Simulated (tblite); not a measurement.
# A workflow on BH3O3 (boric acid)

We compute vibrational wavenumbers (GFN2-xTB), then vibrational wavenumbers of BH3O3 (boric acid). The setting varied is the displacement. 

Program for the calculation: tblite 0.8.0.

6 further runs of the same task are left out: 6 set aside as unsound or not needed.

## Step 1: The molecule

BH3O3 has 7 atoms, charge 0, and is taken as a singlet. As SMILES, `OB(O)O`. Geometry: optimised at GFN2-xTB. This is a higher conformer, about 20 kJ/mol above the lowest found by a separate search.

Bond lengths: O1–B2 1.357 Å, B2–O3 1.350 Å, B2–O4 1.372 Å, O1–H5 0.956 Å, O3–H6 0.957 Å, O4–H7 0.956 Å. Angles: O1–B2–O3 117.6°, O1–B2–O4 124.2°, O3–B2–O4 118.3°, B2–O1–H5 116.8°, B2–O3–H6 113.2°, B2–O4–H7 117.4°.

## Step 2: The harmonic vibrations at GFN2-xTB (run 2)

Input file job.py:

```python
# GFN2-xTB harmonic vibrations
import json
import numpy as np
from tblite.interface import Calculator
from ase.data import atomic_masses

symbols = ["O", "B", "O", "O", "H", "H", "H"]
numbers = np.array([8, 5, 8, 8, 1, 1, 1])
positions = np.array([  # bohr
    [-2.085177, 1.508886, 0.593327],
    [-0.025262, -0.011988, 0.444741],
    [0.953881, -0.890687, 2.629803],
    [1.114887, -0.705913, -1.778661],
    [-2.761338, 2.119165, -0.965994],
    [2.399661, -1.948669, 2.388678],
    [0.403160, -0.070982, -3.311894],
])

calculator = Calculator("GFN2-xTB", numbers, positions, charge=0, uhf=0)
calculator.set("verbosity", 0)
calculator.set("accuracy", 0.01)
res = calculator.singlepoint()
h = 0.002  # bohr
n = positions.size
H, D = np.zeros((n, n)), np.zeros((n, 3))
for a in range(n):
    g, d = [], []
    for sign in (1, -1):
        x = positions.ravel().copy()
        x[a] += sign * h
        calculator.update(x.reshape(-1, 3))
        y = calculator.singlepoint()
        g.append(y.get('gradient').ravel())
        d.append(y.get('dipole'))
    H[a], D[a] = (g[0] - g[1]) / (2 * h), (d[0] - d[1]) / (2 * h)
mass = np.repeat(atomic_masses[numbers], 3)
H = (H + H.T) / 2 / np.sqrt(np.outer(mass, mass))
# project out translations and rotations
com = positions - atomic_masses[numbers] @ positions / atomic_masses[numbers].sum()
T = [np.tile(v, len(numbers)) for v in np.eye(3)] + [np.cross(com, v).ravel() for v in np.eye(3)]
U, sv, _ = np.linalg.svd((np.array(T) * np.sqrt(mass)).T)
Q = U[:, (sv > 1e-3 * sv.max()).sum():]
w, V = np.linalg.eigh(Q.T @ H @ Q)
freq = np.sign(w) * np.sqrt(np.abs(w)) * 5140.487
inten = (((Q @ V).T / np.sqrt(mass)) @ D) ** 2
inten = inten.sum(axis=1) * 974.88
print(f"E = {res.get('energy'):.8f} Eh, max gradient {np.abs(res.get('gradient')).max():.2e} Eh/bohr")
print("mode   frequency/cm^-1   IR/(km/mol)")
for i, (v, s) in enumerate(zip(freq, inten), 1):
    print(f"{i:4d} {v:14.2f} {s:14.3f}")
zpe = freq[freq > 0].sum() / 2 / 219474.63
print(f"imaginary modes: {(freq < -10).sum()}, zero-point energy {zpe:.6f} Eh = {zpe * 2625.4996:.4f} kJ/mol")
out = {k: np.asarray(res.get(k)).tolist() for k in ("energy", "gradient", "charges", "dipole", "orbital-energies", "orbital-occupations")}
out.update(symbols=symbols, positions=(positions * 0.529177210903).tolist(), frequencies=freq.tolist(), intensities=inten.tolist(), zpe=zpe)
json.dump(out, open("results.json", "w"))
```

Run with:

```sh
$ python job.py
```

The log of the run:

```text
E = -15.08263100 Eh, max gradient 1.48e-05 Eh/bohr
mode   frequency/cm^-1   IR/(km/mol)
   1         393.80         18.233
   2         397.44          2.647
   3         411.40         18.554
   4         471.86         84.299
   5         520.55        121.966
   6         593.67        414.593
   7         841.81          4.212
   8         905.26        288.080
   9         953.02        160.125
  10         972.24         14.700
  11        1263.37        690.564
  12        1353.11        424.337
  13        3644.94         24.143
  14        3652.55          3.755
  15        3657.31         16.965
imaginary modes: 0, zero-point energy 0.045637 Eh = 119.8200 kJ/mol
```

It took 0.24 s on 1 thread of Arm Neoverse V1, shared host.

## Step 3: The harmonic vibrations at GFN2-xTB (run 3)

Input file calc.py:

```python
import json
import numpy as np
from tblite.interface import Calculator
from ase.data import atomic_masses

symbols = ["O", "B", "O", "O", "H", "H", "H"]
numbers = np.array([8, 5, 8, 8, 1, 1, 1])
positions = np.array([  # bohr
    [-2.085177, 1.508886, 0.593327],
    [-0.025262, -0.011988, 0.444741],
    [0.953881, -0.890687, 2.629803],
    [1.114887, -0.705913, -1.778661],
    [-2.761338, 2.119165, -0.965994],
    [2.399661, -1.948669, 2.388678],
    [0.403160, -0.070982, -3.311894],
])

xtb = Calculator("GFN2-xTB", numbers, positions, charge=0, uhf=0)
xtb.set("verbosity", 0)
xtb.set("accuracy", 0.01)
result = xtb.singlepoint()
h = 0.005  # bohr
n = positions.size
H, D = np.zeros((n, n)), np.zeros((n, 3))
for a in range(n):
    g, d = [], []
    for sign in (1, -1):
        x = positions.ravel().copy()
        x[a] += sign * h
        xtb.update(x.reshape(-1, 3))
        y = xtb.singlepoint()
        g.append(y.get('gradient').ravel())
        d.append(y.get('dipole'))
    H[a], D[a] = (g[0] - g[1]) / (2 * h), (d[0] - d[1]) / (2 * h)
mass = np.repeat(atomic_masses[numbers], 3)
H = (H + H.T) / 2 / np.sqrt(np.outer(mass, mass))
# project out translations and rotations
com = positions - atomic_masses[numbers] @ positions / atomic_masses[numbers].sum()
T = [np.tile(v, len(numbers)) for v in np.eye(3)] + [np.cross(com, v).ravel() for v in np.eye(3)]
U, sv, _ = np.linalg.svd((np.array(T) * np.sqrt(mass)).T)
Q = U[:, (sv > 1e-3 * sv.max()).sum():]
w, V = np.linalg.eigh(Q.T @ H @ Q)
freq = np.sign(w) * np.sqrt(np.abs(w)) * 5140.487
inten = (((Q @ V).T / np.sqrt(mass)) @ D) ** 2
inten = inten.sum(axis=1) * 974.88
print(f"E = {result.get('energy'):.8f} Eh, max gradient {np.abs(result.get('gradient')).max():.2e} Eh/bohr")
print("mode   frequency/cm^-1   IR/(km/mol)")
for i, (v, s) in enumerate(zip(freq, inten), 1):
    print(f"{i:4d} {v:14.2f} {s:14.3f}")
zpe = freq[freq > 0].sum() / 2 / 219474.63
print(f"imaginary modes: {(freq < -10).sum()}, zero-point energy {zpe:.6f} Eh = {zpe * 2625.4996:.4f} kJ/mol")
out = {k: np.asarray(result.get(k)).tolist() for k in ("energy", "gradient", "charges", "dipole", "orbital-energies", "orbital-occupations")}
out.update(symbols=symbols, positions=(positions * 0.529177210903).tolist(), frequencies=freq.tolist(), intensities=inten.tolist(), zpe=zpe)
json.dump(out, open("results.json", "w"))
```

Run with:

```sh
$ python calc.py
```

The log of the run:

```text
E = -15.08263100 Eh, max gradient 1.48e-05 Eh/bohr
mode   frequency/cm^-1   IR/(km/mol)
   1         393.80         18.237
   2         397.41          2.639
   3         411.39         18.552
   4         471.81         84.033
   5         520.47        122.449
   6         593.64        414.383
   7         841.82          4.213
   8         905.22        288.095
   9         952.99        159.989
  10         972.23         14.813
  11        1263.39        690.560
  12        1353.11        424.344
  13        3644.97         24.148
  14        3652.58          3.750
  15        3657.35         16.965
imaginary modes: 0, zero-point energy 0.045637 Eh = 119.8191 kJ/mol
```

Run time: 0.24 s. Hardware: 1 thread of Arm Neoverse V1, shared host.

## Step 4: What came out

```
                                    quantity         value
               run 2, GFN2-xTB: total energy  -15.08263 Eh
              run 2, GFN2-xTB: dipole moment        3.25 D
                run 2, GFN2-xTB: HOMO energy     -12.35 eV
                run 2, GFN2-xTB: LUMO energy      -3.25 eV
              run 2, GFN2-xTB: HOMO–LUMO gap       9.10 eV
   run 2, GFN2-xTB: largest force on an atom    0.001 eV/Å
 run 2, GFN2-xTB: lowest harmonic wavenumber      394 cm⁻¹
run 2, GFN2-xTB: highest harmonic wavenumber     3657 cm⁻¹
          run 2, GFN2-xTB: zero-point energy  119.8 kJ/mol
```

In words: All 15 modes (run 2, GFN2-xTB) are real, so the shape is a minimum at this level. Mulliken charges (run 2, GFN2-xTB) run from -0.52 on O4 to +0.55 on B2. All 15 modes (run 3, GFN2-xTB) are real, so the shape is a minimum at this level. Mulliken charges (run 3, GFN2-xTB) run from -0.52 on O4 to +0.55 on B2.
